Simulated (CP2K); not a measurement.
# BSi2H5ClOF (SMILES OB[Si](F)([SiH3])Cl): a chain of runs

We compute a geometry optimisation (AM1), then a geometry optimisation, then a band of images between two shapes (AM1) of BSi2H5ClOF. 

Program for the calculation: CP2K 2026.2.

2 further runs of the same task are left out: 2 set aside as unsound or not needed.

### Step 1. The molecule

The species is BSi2H5ClOF (11 atoms), meant as a singlet with charge 0. SMILES: `OB[Si](F)([SiH3])Cl`. The shape comes from a force field and isn't a relaxed structure. This is one conformer, not always the lowest. The run starts from this shape.

Bond lengths: O1–B2 1.401 Å, B2–Si3 1.911 Å, Si3–F4 1.732 Å, Si3–Si5 2.254 Å, Si3–Cl6 2.113 Å, O1–H7 0.976 Å, B2–H8 1.146 Å, Si5–H9 1.490 Å, Si5–H10 1.450 Å, Si5–H11 1.450 Å. Some angles: O1–B2–Si3 119.0°, B2–Si3–F4 112.4°, B2–Si3–Si5 110.0°, B2–Si3–Cl6 110.6°, F4–Si3–Si5 106.8°, F4–Si3–Cl6 107.9°, Si5–Si3–Cl6 109.1°, O1–B2–H8 122.1°, Si3–B2–H8 118.8°, B2–O1–H7 108.7°.

### Step 2. A geometry optimisation at AM1 (run 1)

Contents of run.inp:

```
&GLOBAL
   PROJECT run
   RUN_TYPE GEO_OPT
   PRINT_LEVEL LOW
&END GLOBAL

&FORCE_EVAL
   METHOD QUICKSTEP
   &DFT
      ! Quickstep
      &QS
         METHOD AM1
         EPS_DEFAULT 1.0E-10
         &SE
            &COULOMB
               CUTOFF [angstrom] 50
               RC_RANGE [angstrom] 0
            &END COULOMB
            &EXCHANGE
               CUTOFF [angstrom] 50
               RC_RANGE [angstrom] 0
            &END EXCHANGE
         &END SE
      &END QS
      ! cluster boundary conditions
      &POISSON
         PERIODIC NONE
         POISSON_SOLVER ANALYTIC
      &END POISSON
      ! self-consistent field
      &SCF
         SCF_GUESS ATOMIC
         EPS_SCF 1.0E-06
         MAX_SCF 80
         ADDED_MOS 4
         &DIAGONALIZATION
            ALGORITHM STANDARD
         &END DIAGONALIZATION
         &MIXING
            METHOD DIRECT_P_MIXING
            ALPHA 0.4
         &END MIXING
      &END SCF
      ! extra output
      &PRINT
         &MOMENTS
            PERIODIC F
            REFERENCE COM
            MAX_MOMENT 1
         &END MOMENTS
         &MULLIKEN OFF
         &END MULLIKEN
         &HIRSHFELD OFF
         &END HIRSHFELD
      &END PRINT
   &END DFT
   &SUBSYS
      &CELL
         ABC 17.1 15.4 15.9
         PERIODIC NONE
      &END CELL
      &COORD
         UNIT bohr
         O     -4.3701806     0.6935295    -0.5529339
         B     -2.9506184    -0.7320799     1.1667169
         Si     0.4852817     0.1872719     1.7876809
         F      1.9645593    -1.8562780     3.8743165
         Si     2.7049540     0.0527234    -1.8443727
         Cl     0.7008994     3.8694032     3.3160914
         H     -4.1402010    -0.0151178    -2.2393255
         H     -3.7667911    -2.4662816     2.1752637
         H      5.3535941     0.8046454    -1.2572348
         H      1.5690396     1.8570339    -3.5642124
         H      2.5732401    -2.5023753    -2.8228729
      &END COORD
      &TOPOLOGY
         &CENTER_COORDINATES
         &END CENTER_COORDINATES
      &END TOPOLOGY
   &END SUBSYS
&END FORCE_EVAL

! ionic moves
&MOTION
   &GEO_OPT
      OPTIMIZER LBFGS
      MAX_ITER 100
      MAX_FORCE 4.5E-04
      RMS_FORCE 3.0E-04
   &END GEO_OPT
   ! extra output
   &PRINT
      &TRAJECTORY
         &EACH
            GEO_OPT 1
         &END EACH
      &END TRAJECTORY
      &FORCES ON
         &EACH
            GEO_OPT 1
         &END EACH
      &END FORCES
      &RESTART OFF
      &END RESTART
      &RESTART_HISTORY OFF
      &END RESTART_HISTORY
   &END PRINT
&END MOTION
```

Command:

```console
$ OMP_NUM_THREADS=1 cp2k.psmp -i run.inp > run.out 2>&1
```

Log:

```text
CP2K| version string:                                       CP2K version 2026.2
[...]
 GLOBAL| Method name                                                        CP2K
[...]
 GLOBAL| Run type                                                        GEO_OPT
[...]
                             - Atoms:                                         11
[...]
                             - Spherical basis functions:                     29
[...]
 Number of electrons:                                                         36
[...]
     1 P_Mix/Diag. 0.40E+00    0.0     0.81873877       -48.5413662880 -4.85E+01
[...]
  *** SCF run converged in    19 steps ***
[...]
 ENERGY| Total FORCE_EVAL ( QS ) energy [hartree]            -54.663866552200247
[...]
 OPT| Step number                                                              1
[...]
 OPT| Total energy [hartree]                                      -54.6795007656
[...]
 OPT| Step number                                                             61
[...]
 OPT| Total energy [hartree]                                      -54.7169288692
[...]
 OPT| Step number                                                             62
[...]
 OPT| Total energy [hartree]                                      -54.7169310550
[...]
 ***                    GEOMETRY OPTIMIZATION COMPLETED                      ***
[...]
     9 DIIS/Diag.  0.13E-06    0.0     0.00000016       -54.7169310550 -3.23E-12
  *** SCF run converged in     9 steps ***
  Core-core repulsion energy [eV]:                           2588.53799002396363
  Core Hamiltonian energy [eV]:                             -2435.00871366862339
  Two-electron integral energy [eV]:                        -3284.90538149162285
  Electronic energy [eV]:                                   -4077.46140441443504
  Total energy [eV]:                                        -1488.92341439047095
  Atomic reference energy [eV]:                              1480.53217377788337
  Heat of formation [kcal/mol]:                              -193.50662084704373
[...]
 SE_DIPOLE| Moment [Debye]          1.93187391       1.40895039       1.28277560
 SE_DIPOLE| Derivative [a.u.]       0.00000000       0.00000000       0.00000000
 ENERGY| Total FORCE_EVAL ( QS ) energy [hartree]            -54.716931055005148
[...]
```

Wall time 2.9 s (1 thread of Arm Neoverse N1, shared host); peak memory 0.14 GiB.

Step by step:

```
step  energy from the first frame kept (eV)  largest force (eV/Å)
   1                                 0.0000                1.9180
   4                                -0.1506                0.3787
   7                                -0.1930                0.8467
  10                                -0.2146                0.2030
  13                                -0.2575                0.7751
  16                                -0.5078                1.5681
  19                                -0.8013                1.2495
  22                                -0.9341                0.8402
  25                                -0.9750                0.3136
  28                                -0.9812                0.0944
  31                                -0.9848                0.2388
  34                                -0.9922                0.1364
  37                                -0.9966                0.0976
  40                                -1.0009                0.1407
  43                                -1.0040                0.2935
  46                                -1.0074                0.1316
  49                                -1.0122                0.0955
  52                                -1.0157                0.1517
  55                                -1.0170                0.0470
  58                                -1.0180                0.0498
  61                                -1.0185                0.0268
  63                                -1.0185                0.0254
```

After the run. Bond lengths: O1–B2 1.321 Å, B2–Si3 1.859 Å, Si3–F4 1.620 Å, Si3–Si5 2.468 Å, Si3–Cl6 2.087 Å, O1–H7 0.965 Å, B2–H8 1.201 Å, Si5–H9 1.466 Å, Si5–H10 1.466 Å, Si5–H11 1.466 Å. Some angles: O1–B2–Si3 121.1°, B2–Si3–F4 111.7°, B2–Si3–Si5 104.3°, B2–Si3–Cl6 112.7°, F4–Si3–Si5 111.6°, F4–Si3–Cl6 108.5°, Si5–Si3–Cl6 108.0°, O1–B2–H8 118.2°, Si3–B2–H8 120.6°, B2–O1–H7 110.5°.

### Step 3. A structure relaxation at AM1 (run 2)

Contents of mol.inp:

```
&GLOBAL
    PROJECT mol
    RUN_TYPE GEO_OPT
    PRINT_LEVEL LOW
&END GLOBAL
&MOTION
    &GEO_OPT
        OPTIMIZER LBFGS
        MAX_ITER 100
        MAX_FORCE 4.5E-04
        RMS_FORCE 3.0E-04
    &END GEO_OPT
    &PRINT
        &TRAJECTORY
            &EACH
                GEO_OPT 1
            &END EACH
        &END TRAJECTORY
        &FORCES ON
            &EACH
                GEO_OPT 1
            &END EACH
        &END FORCES
        &RESTART OFF
        &END RESTART
        &RESTART_HISTORY OFF
        &END RESTART_HISTORY
    &END PRINT
&END MOTION
&FORCE_EVAL
    METHOD Quickstep
    &DFT
        CHARGE 0
        MULTIPLICITY 1
        &QS
            METHOD AM1
            EPS_DEFAULT 1.0E-10
            &SE
                &COULOMB
                    CUTOFF [angstrom] 50
                    RC_RANGE [angstrom] 0
                &END COULOMB
                &EXCHANGE
                    CUTOFF [angstrom] 50
                    RC_RANGE [angstrom] 0
                &END EXCHANGE
            &END SE
        &END QS
        &POISSON
            PERIODIC NONE
            POISSON_SOLVER ANALYTIC
        &END POISSON
        &SCF
            SCF_GUESS ATOMIC
            EPS_SCF 1.0E-06
            MAX_SCF 80
            ADDED_MOS 4
            &DIAGONALIZATION
                ALGORITHM STANDARD
            &END DIAGONALIZATION
            &MIXING
                METHOD DIRECT_P_MIXING
                ALPHA 0.4
            &END MIXING
        &END SCF
        &PRINT
            &MOMENTS
                PERIODIC F
                REFERENCE COM
                MAX_MOMENT 1
            &END MOMENTS
            &MULLIKEN OFF
            &END MULLIKEN
            &HIRSHFELD OFF
            &END HIRSHFELD
        &END PRINT
    &END DFT
    &SUBSYS
        &CELL
            ABC [angstrom] 17.3 15.5 16
            PERIODIC NONE
        &END CELL
        &COORD
            UNIT bohr
            O     -3.9741413    -2.8113909     2.4448332
            B     -2.9506184    -0.7320799     1.1667169
            Si     0.4852817     0.1872719     1.7876809
            F      1.9645593    -1.8562780     3.8743165
            Si     2.7049540     0.0527234    -1.8443727
            Cl     0.7008994     3.8694032     3.3160914
            H     -4.6830191    -2.2308841     4.0446753
            H     -4.1229742     0.4700467    -0.2012124
            H      5.3535941     0.8046454    -1.2572348
            H      1.5690396     1.8570339    -3.5642124
            H      2.5732401    -2.5023753    -2.8228729
        &END COORD
        &TOPOLOGY
            &CENTER_COORDINATES
            &END CENTER_COORDINATES
        &END TOPOLOGY
    &END SUBSYS
&END FORCE_EVAL
```

Command:

```console
$ OMP_NUM_THREADS=1 cp2k.psmp -i mol.inp -o mol.out
```

Log:

```text
CP2K| version string:                                       CP2K version 2026.2
[...]
 GLOBAL| Method name                                                        CP2K
[...]
 GLOBAL| Run type                                                        GEO_OPT
[...]
                             - Atoms:                                         11
[...]
                             - Spherical basis functions:                     29
[...]
 Number of electrons:                                                         36
[...]
     1 P_Mix/Diag. 0.40E+00    0.0     0.81637209       -48.5417799011 -4.85E+01
[...]
  *** SCF run converged in    20 steps ***
[...]
 ENERGY| Total FORCE_EVAL ( QS ) energy [hartree]            -54.664889065426458
[...]
 OPT| Step number                                                              1
[...]
 OPT| Total energy [hartree]                                      -54.6799799314
[...]
 OPT| Step number                                                             77
[...]
 OPT| Total energy [hartree]                                      -54.7147536480
[...]
 OPT| Step number                                                             78
[...]
 OPT| Total energy [hartree]                                      -54.7147546906
[...]
 ***                    GEOMETRY OPTIMIZATION COMPLETED                      ***
[...]
     9 DIIS/Diag.  0.13E-06    0.0     0.00000050       -54.7147546906 -9.17E-12
  *** SCF run converged in     9 steps ***
  Core-core repulsion energy [eV]:                           2585.02000061284662
  Core Hamiltonian energy [eV]:                             -2434.48905199347519
  Two-electron integral energy [eV]:                        -3278.79028224263629
  Electronic energy [eV]:                                   -4073.88419311479356
  Total energy [eV]:                                        -1488.86419250194695
  Atomic reference energy [eV]:                              1480.53217377788337
  Heat of formation [kcal/mol]:                              -192.14093154583799
[...]
 SE_DIPOLE| Moment [Debye]         -0.04207373       1.69951786       0.09020770
 SE_DIPOLE| Derivative [a.u.]       0.00000000       0.00000000       0.00000000
 ENERGY| Total FORCE_EVAL ( QS ) energy [hartree]            -54.714754690552823
[...]
```

Wall time 3.6 s (1 thread of Arm Neoverse N1, shared host); peak memory 0.14 GiB.

Step by step:

```
step  energy from the first frame kept (eV)  largest force (eV/Å)
   1                                 0.0000                1.8602
   5                                -0.1975                0.5548
   9                                -0.3876                1.7681
  13                                -0.7498                1.7121
  17                                -0.8646                0.4078
  21                                -0.9080                0.2280
  25                                -0.9161                0.1067
  29                                -0.9194                0.0567
  33                                -0.9225                0.0543
  37                                -0.9244                0.0560
  41                                -0.9258                0.0424
  45                                -0.9280                0.0667
  49                                -0.9304                0.1256
  53                                -0.9335                0.1572
  57                                -0.9373                0.0671
  61                                -0.9410                0.0812
  65                                -0.9433                0.0463
  69                                -0.9454                0.0335
  73                                -0.9458                0.0403
  77                                -0.9462                0.0189
  79                                -0.9463                0.0130
```

After the run. Bond lengths: O1–B2 1.321 Å, B2–Si3 1.862 Å, Si3–F4 1.623 Å, Si3–Si5 2.468 Å, Si3–Cl6 2.079 Å, O1–H7 0.965 Å, B2–H8 1.202 Å, Si5–H9 1.466 Å, Si5–H10 1.466 Å, Si5–H11 1.466 Å. Some angles: O1–B2–Si3 131.1°, B2–Si3–F4 115.2°, B2–Si3–Si5 101.2°, B2–Si3–Cl6 109.4°, F4–Si3–Si5 112.9°, F4–Si3–Cl6 109.4°, Si5–Si3–Cl6 108.3°, O1–B2–H8 109.9°, Si3–B2–H8 119.0°, B2–O1–H7 109.9°.

### Step 4. A band of images between two shapes at AM1 (band type CI-NEB, end cart set, images 7, spring 0.01 Eh/bohr^2) (run 3)

Contents of start.xyz:

```xyz
11

O      6.822054     8.161432     7.714731
B      7.563824     7.359247     8.457988
Si     9.260165     7.868724     9.023200
F      9.826488     6.887642    10.181468
Si    10.642610     7.755533     6.981442
Cl     9.317052     9.830956     9.730911
H      5.980137     7.740810     7.501358
H      7.121516     6.279831     8.745190
H     12.019863     8.111933     7.336121
H     10.115162     8.705268     5.996819
H     10.603824     6.391581     6.445169
```

Contents of end.xyz:

```xyz
11

O      6.927702     6.603681     9.044002
B      7.668397     7.659151     8.757632
Si     9.420803     8.087648     9.218385
F     10.064590     7.184789    10.403181
Si    10.571049     7.795120     7.054834
Cl     9.524630    10.096030     9.745084
H      7.419022     6.003970     9.618159
H      7.049801     8.414573     8.056618
H     11.993668     8.105110     7.225112
H      9.965342     8.712678     6.085317
H     10.412046     6.406167     6.614372
```

Contents of calc.inp:

```
&global
    project calc
    run_type BAND
    print_level LOW
&end global
&force_eval
    method Quickstep
    &dft
        charge 0
        multiplicity 1
        &qs
            method AM1
            eps_default 1.0E-10
            &se
                &coulomb
                    cutoff [angstrom] 50
                    rc_range [angstrom] 0
                &end coulomb
                &exchange
                    cutoff [angstrom] 50
                    rc_range [angstrom] 0
                &end exchange
            &end se
        &end qs
        &poisson
            periodic NONE
            poisson_solver ANALYTIC
        &end poisson
        &scf
            scf_guess ATOMIC
            eps_scf 1.0E-06
            max_scf 80
            added_mos 4
            &diagonalization
                algorithm STANDARD
            &end diagonalization
            &mixing
                method DIRECT_P_MIXING
                alpha 0.4
            &end mixing
        &end scf
        &print
            &mulliken OFF
            &end mulliken
            &hirshfeld OFF
            &end hirshfeld
        &end print
    &end dft
    &subsys
        &cell
            abc [angstrom] 18 16.1 16.4
            periodic NONE
        &end cell
        &topology
            coord_file_name start.xyz
            coord_file_format XYZ
        &end topology
    &end subsys
&end force_eval
&motion
    &band
        band_type CI-NEB
        number_of_replica 7
        k_spring 0.01
        rotate_frames T
        align_frames T
        &convergence_control
            max_force 0.001
            rms_force 0.0007
            max_dr 0.005
            rms_dr 0.003
        &end convergence_control
        &ci_neb
            nsteps_it 5
        &end ci_neb
        &optimize_band
            opt_type DIIS
            &diis
                max_steps 60
                n_diis 3
                no_ls T
                stepsize 1.0
                max_stepsize 2.0
            &end diis
        &end optimize_band
        &replica
            coord_file_name start.xyz
        &end replica
        &replica
            coord_file_name end.xyz
        &end replica
        &program_run_info
            initial_configuration_info T
        &end program_run_info
        &convergence_info ON
        &end convergence_info
    &end band
    &print
        &restart OFF
        &end restart
        &restart_history OFF
        &end restart_history
    &end print
&end motion
```

Command:

```console
$ OMP_NUM_THREADS=1 cp2k.psmp -i calc.inp > calc.out 2>&1
```

Log:

```text
CP2K| version string:                                       CP2K version 2026.2
 CP2K| Input file name                                                  calc.inp

[... 251 lines left out ...]
 BAND TOTAL ENERGY [au]        =                             -382.24553401667725
[... 143 lines left out ...]
 BAND TOTAL ENERGY [au]        =                             -382.39038752333232
[... 143 lines left out ...]
 BAND TOTAL ENERGY [au]        =                             -382.58652701592973
[... 143 lines left out ...]
 BAND TOTAL ENERGY [au]        =                             -382.70161809771264
[... 143 lines left out ...]
 BAND TOTAL ENERGY [au]        =                             -382.73636793413118
[... 143 lines left out ...]
 BAND TOTAL ENERGY [au]        =                             -382.74882215602611
[... 143 lines left out ...]
 BAND TOTAL ENERGY [au]        =                             -382.75703614075940
[... 143 lines left out ...]
 BAND TOTAL ENERGY [au]        =                             -382.75830636935279
[... 8 lines left out ...]
 dump_neb_final: Band task not yet converged, writing XYZ trajectory anyway:
  calc-FINAL-1.xyz

 dump_neb_final: Done!

 MEMORY| Estimated peak process memory [MiB]                                 147

 -------------------------------------------------------------------------------
 -                                                                             -
 -                                T I M I N G                                  -
 -                                                                             -
 -------------------------------------------------------------------------------
 SUBROUTINE                       CALLS  ASD         SELF TIME        TOTAL TIME
                                MAXIMUM       AVERAGE  MAXIMUM  AVERAGE  MAXIMUM
 CP2K                                 1  1.0    0.004    0.004   25.589   25.589
 neb                                  1  2.0   25.549   25.549   25.575   25.575
 -------------------------------------------------------------------------------

 -------------------------------------------------------------------------------
```

Wall time 26 s (1 thread of Arm Neoverse N1, shared host); peak memory 0.14 GiB.

The run stopped without converging.

### Step 5. Outcome

| quantity | value |
| --- | --- |
| run 1, AM1: total energy at the end | -54.71693 Eh |
| run 1, AM1: dipole moment | 2.71 D |
| run 1, AM1: heat of formation | -193.5 kcal/mol |
| run 2, AM1: total energy at the end | -54.71475 Eh |
| run 2, AM1: dipole moment | 1.70 D |
| run 2, AM1: heat of formation | -192.1 kcal/mol |
| run 3, AM1 | no result (not converged) |

**Reading.** The optimisation (run 1, AM1) took 62 steps. The optimisation (run 2, AM1) took 78 steps. 1 of the 3 runs did not end normally.
